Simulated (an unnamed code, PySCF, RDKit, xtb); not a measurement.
**ZrClF3: ranking a sample of isomers**

Which of a sample of isomers of ZrClF3 is the most stable in the gas at 298.15 K, and what are its properties? The sample is small against all isomers, and the most stable one of this formula need not be in it. One structure proposed beforehand is put among the starts (marked given), to see whether the search confirms or beats it.

Plan: many cheap relaxations first (GFN2-xTB), then density-functional screening, relaxation at PBE0-D4/def2-SVP, vibrations and a final energy. The numbers are computed, not measured.

1 further run of the same task is left out (set aside as unsound or not needed).

### 1 Drawing up candidates

Isomers were drawn by moving bonds and hydrogen atoms under normal valences; this is a sample, not all of them. O–O, O–halogen and N–halogen bonds and N–N–N chains are not drawn. That gives 1 candidate.

```csv
label,SMILES,spin
c951,[F][Zr]([F])([F])[Cl],singlet
```

Candidates are built by distance geometry, with a force field where one applies, in up to four conformers (letters a to d). 6 more come from a given structure, shaken or with two atoms exchanged.

### 2 Cheap relaxation of all starts

All 8 starts are relaxed the same way. One of them, c681 (given structure shaken), in full:

Input file start.xyz:

```xyz
5
c681
Cl    -0.009233     2.601639    -0.772558
F     -0.581947    -0.785817     1.875477
F      1.871174    -0.428035    -0.238490
F     -1.466808    -1.190326    -1.848950
Zr     0.343006    -0.647830    -0.411162
```

Command:

```bash
$ xtb start.xyz --gfn 2 --opt
```

The program printed (excerpt; [...] marks lines left out):

```text
* xtb version 6.7.1
[...]
          :  # basis functions                  32          :
[...]
          :  # electrons                        32          :
[...]
          :  Hamiltonian                  GFN2-xTB          :
[...]
          :  net charge                          0          :
          :  unpaired electrons                  0          :
[...]
   *** convergence criteria satisfied after 15 iterations ***
[...]
   *** GEOMETRY OPTIMIZATION CONVERGED AFTER 16 ITERATIONS ***
[...]
   *** convergence criteria satisfied after 3 iterations ***
[...]
         ::                     SUMMARY                     ::
         :::::::::::::::::::::::::::::::::::::::::::::::::::::
         :: total energy             -20.740023927011 Eh    ::
         :: gradient norm              0.000298851675 Eh/a0 ::
         :: HOMO-LUMO gap              4.100952838745 eV    ::
         ::.................................................::
         :: SCC energy               -20.787264221589 Eh    ::
         :: -> isotropic ES            0.082419417250 Eh    ::
         :: -> anisotropic ES         -0.001963463555 Eh    ::
         :: -> anisotropic XC         -0.002544831187 Eh    ::
         :: -> dispersion             -0.002382054419 Eh    ::
         :: repulsion energy           0.047240294578 Eh    ::
         :: add. restraining           0.000000000000 Eh    ::
         :: total charge              -0.000000000000 e     ::
         :::::::::::::::::::::::::::::::::::::::::::::::::::::
[...]
        16        2.0000           -0.4683342             -12.7440 (HOMO)
        17                         -0.3176269              -8.6431 (LUMO)
[...]
     #   Z          covCN         q      C6AA      α(0)
     1  17          0.735    -0.238   106.435    15.780
     2   9          0.641    -0.412    13.706     4.369
     3   9          0.641    -0.412    13.705     4.369
     4   9          0.641    -0.412    13.706     4.369
     5  40          2.658     1.474   104.320    24.486
[...]
     #   Z sym  total        # sym  WBO       # sym  WBO       # sym  WBO
 ---------------------------------------------------------------------------
     1  17      1.319 --     5      1.190
     2   9      1.016 --     5      0.916
     3   9      1.016 --     5      0.916
     4   9      1.016 --     5      0.916
     5  40      3.937 --     1      1.190     3      0.916     2      0.916
                             4      0.916
 ---------------------------------------------------------------------------
[...]
molecular dipole:
                 x           y           z       tot (Debye)
 q only:       -0.007       0.109      -0.015
   full:        0.043      -0.529       0.076       1.364
molecular quadrupole (traceless):
[...]
          | TOTAL ENERGY              -20.740023927011 Eh   |
          | GRADIENT NORM               0.000298851675 Eh/α |
          | HOMO-LUMO GAP               4.100952838745 eV   |
           -------------------------------------------------
[...]
```

### 3 What the search left

5 of the 8 relaxations converged; 4 ended on a minimum already found. 1 distinct structure remains:

```csv
label,start,SMILES after,spin,energy (kcal/mol)
c681,altered,[F][Zr]([F])([F])[Cl],singlet,0.0
```

### 4 Screening with a density functional

A choice of the minima (the low ones first, few conformers of a pattern, up to a cap) and the lowest that fell apart get a single point at r2SCAN-D4/def2-SVP on the tight-binding geometry, and one at HF/STO-3G for comparison. The lowest singlets are also tried as triplets at the same geometry (label ending in t). The first, c681:

Input file input.yaml:

```yaml
crystal:
  periodic: [false, false, false]
  atoms:
    - {symbol: Cl, position_ang: [-0.129758, 1.965747, -0.573201]}
    - {symbol: F, position_ang: [-0.567827, -0.538140, 1.454740]}
    - {symbol: F, position_ang: [1.832104, -0.625011, -0.468726]}
    - {symbol: F, position_ang: [-1.022328, -1.004013, -1.552196]}
    - {symbol: Zr, position_ang: [0.044002, -0.248951, -0.256300]}
basis:
  gaussian:
    orbitals: def2-SVP
hamiltonian:
  xc: {name: r2SCAN}
  dispersion: d4
scf:
  lower_state_search: "off"
output: {orbitals: {seedname: orbitals}}
```

Command:

```bash
$ dft run input.yaml --threads 2 --pin off --max-ram 5220MiB --events-out events.jsonl --progress --plain --runs-dir runs
```

The program printed (excerpt; [...] marks lines left out):

```text
Warning: RAYON_NUM_THREADS=2 ignored (pool sized by the plan → 2); use --threads N
Functional definition: r2SCAN
  name "r2SCAN"
[...]
917 factors; their error is unknown
[...]
mean field -21948.91043388 eV, -806.6075809391 hartree, gradient 7.4e-7 eV, S^2 0.000000; 0 other end points of the search recorded, 0 dependent functions left out
reference -21948.91046398 eV, -806.6075820455 hartree; 28, 28 occupied and 63, 63 virtual orbitals, 917 factors
Total energy: -21948.93695700 eV, -806.6085556461 hartree
Checks for a lower state left out: stability, starts, cluster_reference, orbital_swaps, neighbouring_geometries, increment
```

Run time: 2 s. Hardware: 2 threads of Arm Neoverse V2, shared host.

Relative energies in kcal/mol, each column from its lowest structure that stays in one piece:

```csv
label,SMILES,spin,GFN2-xTB,HF/STO-3G,r2SCAN-D4/def2-SVP
c681,[F][Zr]([F])([F])[Cl],singlet,0.0,0.0,0.0
c681t,[F][Zr]([F])([F])[Cl],triplet,–,–,174.8
```

### 5 Refinement at PBE0-D4/def2-SVP

2 candidates are relaxed at PBE0-D4/def2-SVP (chosen among the lowest in one piece, with other spins of them). The first, c681:

Changes to input.yaml since step 4:

```diff
@@ -11,7 +11,8 @@
     orbitals: def2-SVP
+scf:
+  lower_state_search: off
+relax:
+  f_tol: 0.003
 hamiltonian:
-  xc: {name: r2SCAN}
+  xc: {name: PBE0}
   dispersion: d4
-scf:
-  lower_state_search: "off"
-output: {orbitals: {seedname: orbitals}}
```

Command:

```bash
$ dft run input.yaml --threads 2 --pin off --max-ram 5220MiB --events-out events.jsonl --progress --plain --runs-dir runs
```

The program printed (excerpt; [...] marks lines left out):

```text
Warning: RAYON_NUM_THREADS=2 ignored (pool sized by the plan → 2); use --threads N
[...]
Functional definition: PBE0
  name "PBE0"
[...]
938 factors; integrals over basis functions are off by at most 2.3e-4 eV
[...]
mean field -21940.06833697 eV, -806.2826398712 hartree, gradient 5.5e-6 eV, S^2 0.000000; 0 other end points of the search recorded, 0 dependent functions left out
[...]
reference -21940.06839553 eV, -806.2826420232 hartree; 28, 28 occupied and 63, 63 virtual orbitals, 938 factors
relax step   1: F+E_penalty+E_count = -21940.16803732 eV  Δ(F+E_penalty+E_count) = +0.000e0 eV  max|allowed force component| = 1.927e0 eV/Å  Δτ_max = 0.0000 Å  (14 SCF iters, accepted)
[...]
relax step   4: F+E_penalty+E_count = -21940.45430557 eV  Δ(F+E_penalty+E_count) = -6.094e-5 eV  max|allowed force component| = 9.345e-3 eV/Å  Δτ_max = 0.0019 Å  (14 SCF iters, accepted)
[...]
relax step   5: F+E_penalty+E_count = -21940.45430871 eV  Δ(F+E_penalty+E_count) = -3.143e-6 eV  max|allowed force component| = 9.659e-5 eV/Å  Δτ_max = 0.0006 Å  (14 SCF iters, accepted)
Total energy: -21940.45436742 eV, -806.2968262284 hartree
Atom 0 at    -0.143671     2.142176    -0.598463 Å, force    -0.000007     0.000030    -0.000006 eV/Å
Atom 1 at    -0.560686    -0.623019     1.466248 Å, force     0.000003     0.000021    -0.000024 eV/Å
Atom 2 at     1.838156    -0.710042    -0.456324 Å, force    -0.000026     0.000021     0.000000 eV/Å
Atom 3 at    -1.015172    -1.088586    -1.539579 Å, force     0.000003     0.000025     0.000007 eV/Å
Atom 4 at     0.037566    -0.170897    -0.267565 Å, force     0.000027    -0.000097     0.000024 eV/Å
Dipole moment:     0.002990    -0.038305     0.005499 e Å
Checks for a lower state left out: stability, starts, cluster_reference, orbital_swaps, neighbouring_geometries, increment
```

It took 9.3 s on 2 threads of Arm Neoverse V2, shared host.

Energy change by step (eV): 0.0000, -0.2783, -0.2862, -0.2863, -0.2863.

After the run. Bond lengths: Cl1–Zr5 2.344 Å, F2–Zr5 1.889 Å, F3–Zr5 1.889 Å, F4–Zr5 1.889 Å. Angles: Cl1–Zr5–F2 110.0°, Cl1–Zr5–F3 110.0°, Cl1–Zr5–F4 110.0°, F2–Zr5–F3 109.0°, F2–Zr5–F4 109.0°, F3–Zr5–F4 109.0°.

### 6 The relaxed candidates

```csv
label,spin,r2SCAN-D4/def2-SVP (kcal/mol),"PBE0-D4/def2-SVP, relaxed (kcal/mol)",time
c681,singlet,0.0,0.0,9.3 s
c681t,triplet,174.8,111.7,2.1 min
```

c681: Bond lengths: Cl1–Zr5 2.344 Å, F2–Zr5 1.889 Å, F3–Zr5 1.889 Å, F4–Zr5 1.889 Å. Angles: Cl1–Zr5–F2 110.0°, Cl1–Zr5–F3 110.0°, Cl1–Zr5–F4 110.0°, F2–Zr5–F3 109.0°, F2–Zr5–F4 109.0°, F3–Zr5–F4 109.0°.

c681t: Bond lengths: Cl1–Zr5 2.611 Å, F2–Zr5 1.900 Å, F3–Zr5 1.900 Å, F4–Zr5 2.052 Å. Angles: Cl1–Zr5–F2 118.5°, Cl1–Zr5–F3 117.3°, Cl1–Zr5–F4 56.8°, F2–Zr5–F3 118.3°, F2–Zr5–F4 115.2°, F3–Zr5–F4 115.9°.

### 7 Are they minima? Harmonic frequencies

The lowest few in one piece go on as finalists. Harmonic vibrations at PBE0-D4/def2-SVP test each finalist and give the zero-point energy and the thermal terms. The first, c681:

Input file input.yaml:

```yaml
crystal:
  periodic: [false, false, false]
  atoms:
    - {symbol: Cl, position_ang: [-0.143671, 2.142176, -0.598463]}
    - {symbol: F, position_ang: [-0.560686, -0.623019, 1.466248]}
    - {symbol: F, position_ang: [1.838156, -0.710042, -0.456324]}
    - {symbol: F, position_ang: [-1.015172, -1.088586, -1.539579]}
    - {symbol: Zr, position_ang: [0.037566, -0.170897, -0.267565]}
basis:
  gaussian:
    orbitals: def2-SVP
hamiltonian:
  xc: {name: PBE0}
  dispersion: d4
scf:
  lower_state_search: off
phonons: {}
```

Command:

```bash
$ dft run input.yaml --threads 2 --pin off --max-ram 5220MiB --events-out events.jsonl --progress --plain --runs-dir runs
```

The program printed (excerpt; [...] marks lines left out):

```text
Warning: RAYON_NUM_THREADS=2 ignored (pool sized by the plan → 2); use --threads N
[... 2 set-up lines as earlier in the session ...]
[...]
942 factors; integrals over basis functions are off by at most 2.2e-4 eV
[...]
mean field -21940.35885023 eV, -806.2933160365 hartree, gradient 5.3e-6 eV, S^2 0.000000; 0 other end points of the search recorded, 0 dependent functions left out
[...]
reference -21940.35890893 eV, -806.2933181939 hartree; 28, 28 occupied and 63, 63 virtual orbitals, 942 factors
[...]
942 factors; integrals over basis functions are off by at most 2.2e-4 eV
mean field -21940.35884506 eV, -806.2933158464 hartree, gradient 1.8e-6 eV, S^2 0.000000; 0 other end points of the search recorded, 0 dependent functions left out
[...]
reference -21940.35890376 eV, -806.2933180039 hartree; 28, 28 occupied and 63, 63 virtual orbitals, 942 factors
[...]
942 factors; integrals over basis functions are off by at most 2.2e-4 eV
[...]
mean field -21940.35871932 eV, -806.2933112256 hartree, gradient 2.3e-6 eV, S^2 0.000000; 0 other end points of the search recorded, 0 dependent functions left out
[...]
reference -21940.35877803 eV, -806.2933133831 hartree; 28, 28 occupied and 63, 63 virtual orbitals, 942 factors
Total energy: -21940.45437032 eV, -806.2968263353 hartree
Atom 0 at    -0.143671     2.142176    -0.598463 Å, force    -0.000007     0.000025    -0.000005 eV/Å
Atom 1 at    -0.560686    -0.623019     1.466248 Å, force     0.000004     0.000021    -0.000025 eV/Å
Atom 2 at     1.838156    -0.710042    -0.456324 Å, force    -0.000028     0.000021     0.000001 eV/Å
Atom 3 at    -1.015172    -1.088586    -1.539579 Å, force     0.000002     0.000023     0.000004 eV/Å
Atom 4 at     0.037566    -0.170897    -0.267565 Å, force     0.000029    -0.000089     0.000025 eV/Å
Dipole moment:     0.002990    -0.038305     0.005499 e Å
Vibrations: 126.19 126.19 162.40 162.47 164.93 417.30 696.87 713.91 713.92 cm⁻¹, zero-point energy 0.203592 eV
Checks for a lower state left out: stability, starts, cluster_reference, orbital_swaps, neighbouring_geometries, increment
```

Wall time 50 s (2 threads of Arm Neoverse V2, shared host).

### 8 Zero-point energy and free-energy terms

At 298.15 K and 1 atm, ideal gas, rigid rotor and harmonic oscillator:

```csv
label,SMILES,spin,point group,lowest mode (cm⁻¹),zero-point (kcal/mol),G − E (kcal/mol)
c681,[F][Zr]([F])([F])[Cl],singlet,C3v,126,4.7,-15.2
c681t,[F][Zr]([F])([F])[Cl],triplet,Cs,12,4.0,-18.7
```

### 9 Energies at the top level

Each finalist gets a single point at CCSD(T)/def2-SVP + MP2/def2-TZVPP - MP2/def2-SVP.

c681, CCSD(T)/def2-SVP:

Changes to input.yaml since step 7:

```diff
@@ -1 +1,4 @@
+basis:
+  gaussian:
+    orbitals: def2-SVP
 crystal:
@@ -8,10 +11,4 @@
     - {symbol: Zr, position_ang: [0.037566, -0.170897, -0.267565]}
-basis:
-  gaussian:
-    orbitals: def2-SVP
-hamiltonian:
-  xc: {name: PBE0}
-  dispersion: d4
-scf:
-  lower_state_search: off
-phonons: {}
+correlation:
+  method: ccsd_t
+  frozen_orbitals: {Cl: 5, F: 1, Zr: 0}
```

Command:

```bash
$ dft run input.yaml --threads 2 --pin off --max-ram 5220MiB --events-out events.jsonl --progress --plain --runs-dir runs
```

The program printed (excerpt; [...] marks lines left out):

```text
Warning: RAYON_NUM_THREADS=2 ignored (pool sized by the plan → 2); use --threads N
Functional definition: HF
  name "HF"
[...]
866 factors; integrals over basis functions are off by at most 8.6e-4 eV
[...]
mean field -21886.01502599 eV, -804.2962173312 hartree, gradient 1.4e-6 eV, S^2 0.000000; 0 other end points of the search recorded, 0 dependent functions left out
8 core orbitals not correlated: weight in the atoms' cores, before any rotation towards them, 1.000 or more for the frozen orbitals, at most 0.000 for the correlated occupied ones
reference -21886.01502599 eV, -804.2962173312 hartree; 20, 20 occupied and 63, 63 virtual orbitals, 866 factors
second order -25.46454262 eV of doubles, -0.00000000 eV of singles
cycle   1  -24.83475297 eV  change    6.3e-1 eV  update   1.7e-1
[...]
cycle  10  -25.64981586 eV  change   -2.8e-5 eV  update   8.0e-6
perturbative correction -0.64228609 eV, -0.0236035786 hartree
Total energy: -21912.30712794 eV, -805.2624342565 hartree
```

It took 10 s on 2 threads of Arm Neoverse V2, shared host.

### 10 c681 at MP2/def2-TZVPP

Changes to input.yaml since step 9:

```diff
@@ -1,4 +1 @@
-basis:
-  gaussian:
-    orbitals: def2-SVP
 crystal:
@@ -11,4 +8,7 @@
     - {symbol: Zr, position_ang: [0.037566, -0.170897, -0.267565]}
+basis:
+  gaussian:
+    orbitals: def2-TZVPP
 correlation:
-  method: ccsd_t
+  method: mp2
   frozen_orbitals: {Cl: 5, F: 1, Zr: 0}
```

Command:

```bash
$ dft run input.yaml --threads 2 --pin off --max-ram 5220MiB --events-out events.jsonl --progress --plain --runs-dir runs
```

The program printed:

```text
Warning: RAYON_NUM_THREADS=2 ignored (pool sized by the plan → 2); use --threads N
[... 2 set-up lines as earlier in the session ...]
  exchange = exact_x
  correlation = 0
1253 factors; integrals over basis functions are off by at most 8.5e-4 eV
mean field evaluation 1: about -21895.2808 eV, gradient 5.8e1 eV
mean field evaluation 2: about -21895.3943 eV, gradient 5.8e1 eV
mean field evaluation 4: about -21900.9755 eV, gradient 1.8e0 eV
mean field evaluation 8: about -21901.0212 eV, gradient 1.8e-1 eV
mean field -21901.02130317 eV, -804.8476878462 hartree, gradient 3.0e-6 eV, S^2 0.000000; 0 other end points of the search recorded, 0 dependent functions left out
8 core orbitals not correlated: weight in the atoms' cores, before any rotation towards them, 1.000 or more for the frozen orbitals, at most 0.000 for the correlated occupied ones
reference -21901.02130317 eV, -804.8476878462 hartree; 20, 20 occupied and 163, 163 virtual orbitals, 1253 factors
second order -34.91588613 eV of doubles, -0.00000000 eV of singles
Total energy: -21935.93718930 eV, -806.1308229946 hartree
```

It took 3.6 s on 2 threads of Arm Neoverse V2, shared host.

### 11 c681t at CCSD(T)/def2-SVP

Input file input.yaml:

```yaml
crystal:
  periodic: [false, false, false]
  atoms:
    - symbol: Cl
      position_ang: [-0.548072, 1.893300, -1.110301]
    - symbol: F
      position_ang: [-0.529075, -0.838047, 1.664130]
    - symbol: F
      position_ang: [2.019997, -0.906425, -0.371549]
    - symbol: F
      position_ang: [-1.037809, -0.273290, -1.586754]
    - symbol: Zr
      position_ang: [0.251153, -0.325906, 0.008791]
basis:
  gaussian:
    orbitals: def2-SVP
magnetization:
  spin_polarized: true
  initial_magnetization: 2
correlation:
  method: ccsd_t
  frozen_orbitals: {Cl: 5, F: 1, Zr: 0}
scf:
  omitted_lower_state_checks: [cluster_reference]
```

Command:

```bash
$ dft run input.yaml --threads 2 --pin off --max-ram 5220MiB --events-out events.jsonl --progress --plain --runs-dir runs
```

The program printed (excerpt; [...] marks lines left out):

```text
Warning: RAYON_NUM_THREADS=2 ignored (pool sized by the plan → 2); use --threads N
[... 2 set-up lines as earlier in the session ...]
[...]
870 factors; integrals over basis functions are off by at most 5.6e-4 eV
[...]
mean field -21881.64863664 eV, -804.1357554825 hartree, gradient 3.0e-6 eV, S^2 2.012004; 8 other end points of the search recorded, 0 dependent functions left out
8 core orbitals not correlated: weight in the atoms' cores, before any rotation towards them, 1.000 or more for the frozen orbitals, at most 0.000 for the correlated occupied ones
reference -21881.64863664 eV, -804.1357554825 hartree; 21, 19 occupied and 62, 64 virtual orbitals, 870 factors
second order -24.51733386 eV of doubles, -0.00000000 eV of singles
cycle   1  -24.21147133 eV  change    3.1e-1 eV  update   1.7e-1
[...]
cycle  15  -25.06827114 eV  change   -2.9e-5 eV  update   2.4e-5
perturbative correction -0.57616983 eV, -0.0211738507 hartree
Total energy: -21907.29307762 eV, -805.0781713059 hartree
Checks for a lower state left out: cluster_reference
```

Run time: 51 s. Hardware: 2 threads of Arm Neoverse V2, shared host; peak memory 0.85 GiB.

### 12 Free energies and the winner

Energies in kcal/mol from c681; G adds the thermal terms to the CCSD(T)/def2-SVP + MP2/def2-TZVPP - MP2/def2-SVP energy. The columns left of the relaxed level are at the tight-binding geometries.

```csv
label,SMILES,spin,r2SCAN-D4/def2-SVP,PBE0-D4/def2-SVP,HF/def2-SVP,MP2/def2-SVP,CCSD(T)/def2-SVP + MP2/def2-TZVPP - MP2/def2-SVP,G,share at equilibrium,T1
c681,[F][Zr]([F])([F])[Cl],singlet,0.0,0.0,0.0,0.0,0.0,0.0,100.0 %,0.018
c681t,[F][Zr]([F])([F])[Cl],triplet,174.8,111.7,100.7,122.5,118.6,115.1,< 0.1 %,0.024
```

Lowest found: c681, `[F][Zr]([F])([F])[Cl]`, a singlet of point group C3v. Bond lengths: Cl1–Zr5 2.344 Å, F2–Zr5 1.889 Å, F3–Zr5 1.889 Å, F4–Zr5 1.889 Å. Angles: Cl1–Zr5–F2 110.0°, Cl1–Zr5–F3 110.0°, Cl1–Zr5–F4 110.0°, F2–Zr5–F3 109.0°, F2–Zr5–F4 109.0°, F3–Zr5–F4 109.0°.

```xyz
5

Cl   -0.1437    2.1422   -0.5985
F    -0.5607   -0.6230    1.4662
F     1.8382   -0.7100   -0.4563
F    -1.0152   -1.0886   -1.5396
Zr    0.0376   -0.1709   -0.2676
```

### 13 Density, orbitals and dipole (PBE0/def2-TZVPD)

Input file input.yaml:

```yaml
crystal:
  periodic: [false, false, false]
  atoms:
    - symbol: Cl
      position_ang: [-0.143671, 2.142176, -0.598463]
    - symbol: F
      position_ang: [-0.560686, -0.623019, 1.466248]
    - symbol: F
      position_ang: [1.838156, -0.710042, -0.456324]
    - symbol: F
      position_ang: [-1.015172, -1.088586, -1.539579]
    - symbol: Zr
      position_ang: [0.037566, -0.170897, -0.267565]
basis:
  gaussian:
    orbitals: def2-TZVPD
output: {forces: true, orbitals: {seedname: orbitals}}
hamiltonian:
  xc: {name: PBE0}
```

Command:

```bash
$ dft run input.yaml --threads 2 --pin off --max-ram 5220MiB --events-out events.jsonl --progress --plain --runs-dir runs
```

The program printed (excerpt; [...] marks lines left out):

```text
Warning: RAYON_NUM_THREADS=2 ignored (pool sized by the plan → 2); use --threads N
[... 2 set-up lines as earlier in the session ...]
[...]
1298 factors; their error is unknown
[...]
mean field -21954.94540326 eV, -806.8293619734 hartree, gradient 2.0e-5 eV, S^2 0.000000; 0 other end points of the search recorded, 0 dependent functions left out
[...]
reference -21954.94546028 eV, -806.8293640688 hartree; 28, 28 occupied and 178, 178 virtual orbitals, 1298 factors
Total energy: -21954.94546028 eV, -806.8293640688 hartree
Atom 0 at    -0.143671     2.142176    -0.598463 Å, force     0.002793    -0.035708     0.005105 eV/Å
Atom 1 at    -0.560686    -0.623019     1.466248 Å, force    -0.009201    -0.006453     0.026485 eV/Å
Atom 2 at     1.838156    -0.710042    -0.456324 Å, force     0.027551    -0.007784    -0.002953 eV/Å
Atom 3 at    -1.015172    -1.088586    -1.539579 Å, force    -0.016185    -0.013587    -0.019564 eV/Å
Atom 4 at     0.037566    -0.170897    -0.267565 Å, force    -0.004957     0.063531    -0.009074 eV/Å
Dipole moment:     0.001615    -0.020750     0.002986 e Å
```

Run time: 7.5 s. Hardware: 2 threads of Arm Neoverse V2, shared host; peak memory 0.54 GiB.

[end of part 1 of 2]
